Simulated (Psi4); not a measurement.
# M06-L/def2-TZVPD (core potential, sweep point 8) run of SnCl2 (SMILES [Cl][Sn][Cl])

Aim: the vertical electron affinity of SnCl2 at M06-L/def2-TZVPD (core potential, sweep point 8), from 2 runs. 

The calculation is run with Psi4 1.11.

4 further runs of the same task are left out: 4 that didn't finish.

### 1 Starting point

SnCl2: 3 atoms, total charge 0, spin state singlet. SMILES: `[Cl][Sn][Cl]`. The shape comes from GFN2-xTB, which is rough for such elements, and wasn't checked as a minimum.

Bond lengths: Sn1–Cl2 2.378 Å, Sn1–Cl3 2.377 Å. Angles: Cl2–Sn1–Cl3 99.5°.

### 2 The energy at M06-L/def2-TZVPD (core potential, sweep point 8)

Input file run.py:

```python
import psi4

psi4.set_memory(1600000000)
psi4.set_num_threads(1)
psi4.core.set_output_file('output.dat', False)

molecule = psi4.geometry("""
0 1
Sn     0.004910    -0.007160    -1.023740
Cl     1.812600    -0.019020     0.521020
Cl    -1.817510     0.026180     0.502720
symmetry c1
""")

psi4.set_options({
    'reference': 'rks',
    'puream': True,
    'scf_type': 'pk',
    'dft_radial_points': 99,
    'dft_spherical_points': 590,
})

E = psi4.energy("m06-l/def2-TZVPD")
print(f'm06-l/def2-TZVPD energy: {E:.10f} Eh')
```

The run is started by

```sh
$ python run.py
```

output.dat:

```text
[...]
    !!!  WARNING: ECP capability is in beta. Please check occupations closely.  !!!
[...]
  Running in c1 symmetry.
[...]
  Nuclear repulsion =  208.601236606419718
[...]
  Multiplicity = 1
[...]
  Nalpha       = 28
  Nbeta        = 28
[...]
    Number of basis functions: 148
[...]
   @RKS iter   1: -1134.65422699471560   -7.74159e-01   5.94631e-03 ADIIS/DIIS
[...]
   @RKS iter   9: -1134.99755660487699   -1.04333e-07   9.14373e-07 DIIS
[...]
    Orbital Energies [Eh]
    ---------------------
    Doubly Occupied:
       1A   -101.156568     2A   -101.156551     3A     -9.386951
       4A     -9.386925     5A     -7.091354     6A     -7.091330
       7A     -7.088517     8A     -7.088493     9A     -7.087123
      10A     -7.087098    11A     -5.060077    12A     -3.417869
      13A     -3.411098    14A     -3.408990    15A     -1.019743
      16A     -1.017196    17A     -1.015591    18A     -1.014187
      19A     -1.010287    20A     -0.771636    21A     -0.757285
      22A     -0.450580    23A     -0.341295    24A     -0.308424
      25A     -0.308046    26A     -0.292158    27A     -0.281257
      28A     -0.261905
[...]
  @RKS Final Energy: -1134.99755660487699
   => Energetics <=
    Nuclear Repulsion Energy =            208.6012366064197181
    One-Electron Energy =               -2064.4108102419768329
    Two-Electron Energy =                 795.6415712360799262
    DFT Exchange-Correlation Energy =     -74.8295542053998304
    Empirical Dispersion Energy =           0.0000000000000000
    VV10 Nonlocal Energy =                  0.0000000000000000
    Total Energy =                      -1134.9975566048769906
[...]
 Multipole Moments:
 ------------------------------------------------------------------------------------
     Multipole            Electronic (a.u.)      Nuclear  (a.u.)        Total (a.u.)
 ------------------------------------------------------------------------------------
 L = 1.  Multiply by 2.5417464519 to convert [e a0] to [Debye]
 Dipole X            :         -0.1948026            0.1894463           -0.0053563
 Dipole Y            :        -40.0830479           38.7973534           -1.2856945
 Dipole Z            :          0.0000247           -0.0000000            0.0000247
 Magnitude           :                                                    1.2857057
[...]
```

Standard output:

```text
m06-l/def2-TZVPD energy: -1134.9975566049 Eh
```

It took 18 s on 1 thread of AMD EPYC 9R45 (Zen 5), shared host; peak memory 1.2 GiB.

### 3 The doublet anion, same level

Input file calc.py:

```python
import psi4

psi4.set_memory('1600 MB')
psi4.set_num_threads(1)
psi4.core.set_output_file('psi4.out', False)

mol = psi4.geometry("""
-1 2
Sn     0.004910    -0.007160    -1.023740
Cl     1.812600    -0.019020     0.521020
Cl    -1.817510     0.026180     0.502720
symmetry c1
""")

options = {'basis': 'def2-TZVPD', 'reference': 'uks', 'puream': True, 'scf_type': 'pk', 'dft_radial_points': 99, 'dft_spherical_points': 590, 'maxiter': 150}
psi4.set_options(options)

e = psi4.energy('m06-l', molecule=mol)
print('E =', round(e, 9))
```

The run is started by

```sh
$ python calc.py
```

psi4.out:

```text
[...]
    !!!  WARNING: ECP capability is in beta. Please check occupations closely.  !!!
[...]
  Running in c1 symmetry.
[...]
  Nuclear repulsion =  208.601236606419718
[...]
  Multiplicity = 2
[...]
  Nalpha       = 29
  Nbeta        = 28
[...]
    Number of basis functions: 148
[...]
   @UKS iter   1: -1134.48128908031140   -6.01221e-01   7.02673e-03 ADIIS/DIIS
[...]
   @UKS iter  10: -1135.03843531174789   -6.40382e-08   6.30016e-07 DIIS
[...]
   @S^2 Observed:                7.527364680E-01
[...]
    Orbital Energies [Eh]
    ---------------------
    Alpha Occupied:
       1A   -100.966619     2A   -100.966605     3A     -9.197818
       4A     -9.197797     5A     -6.902014     6A     -6.901993
       7A     -6.899008     8A     -6.898988     9A     -6.898708
      10A     -6.898688    11A     -4.822762    12A     -3.177967
      13A     -3.175890    14A     -3.172541    15A     -0.784929
      16A     -0.781226    17A     -0.778760    18A     -0.777517
      19A     -0.776840    20A     -0.585247    21A     -0.572065
      22A     -0.249940    23A     -0.154353    24A     -0.126357
      25A     -0.124258    26A     -0.109856    27A     -0.103083
      28A     -0.069622    29A      0.049125
    Alpha Virtual:
[...]
  @UKS Final Energy: -1135.03843531174789
   => Energetics <=
    Nuclear Repulsion Energy =            208.6012366064197181
    One-Electron Energy =               -2075.8557227430346757
    Two-Electron Energy =                 807.2664461336130444
    DFT Exchange-Correlation Energy =     -75.0503953087459621
    Empirical Dispersion Energy =           0.0000000000000000
    VV10 Nonlocal Energy =                  0.0000000000000000
    Total Energy =                      -1135.0384353117478895
[...]
 Multipole Moments:
 ------------------------------------------------------------------------------------
     Multipole            Electronic (a.u.)      Nuclear  (a.u.)        Total (a.u.)
 ------------------------------------------------------------------------------------
 L = 1.  Multiply by 2.5417464519 to convert [e a0] to [Debye]
 Dipole X            :         -0.1922120            0.1894463           -0.0027656
 Dipole Y            :        -39.5524136           38.7973534           -0.7550602
 Dipole Z            :         -0.0000225           -0.0000000           -0.0000225
 Magnitude           :                                                    0.7550653
[...]
```

Standard output:

```text
E = -1135.038435312
```

Wall time 29 s (1 thread of AMD EPYC 9R45 (Zen 5), shared host); peak memory 1.2 GiB.

### 4 What came out

At M06-L/def2-TZVPD (core potential, sweep point 8):

| quantity | value |
| --- | --- |
| singlet SnCl2: total energy | -1134.99756 Eh |
| singlet SnCl2: dipole moment | 3.27 D |
| singlet SnCl2: HOMO energy | -7.13 eV |
| singlet SnCl2: LUMO energy | -3.67 eV |
| singlet SnCl2: HOMO–LUMO gap | 3.45 eV |
| doublet anion: total energy | -1135.03844 Eh |
| doublet anion: HOMO energy (highest over α and β) | 1.34 eV |
| doublet anion: LUMO energy (lowest over α and β) | 2.09 eV |
| doublet anion: ⟨S²⟩ | 0.753 |
| vertical electron affinity (to the doublet anion) | 1.112 eV |

**Reading.** At fixed nuclei the extra electron is bound by 1.11 eV (26 kcal/mol). The HOMO (doublet anion) lies at positive energy, 1.34 eV, as semi-local functionals often give for anions; only total energies tell whether the electron is bound.
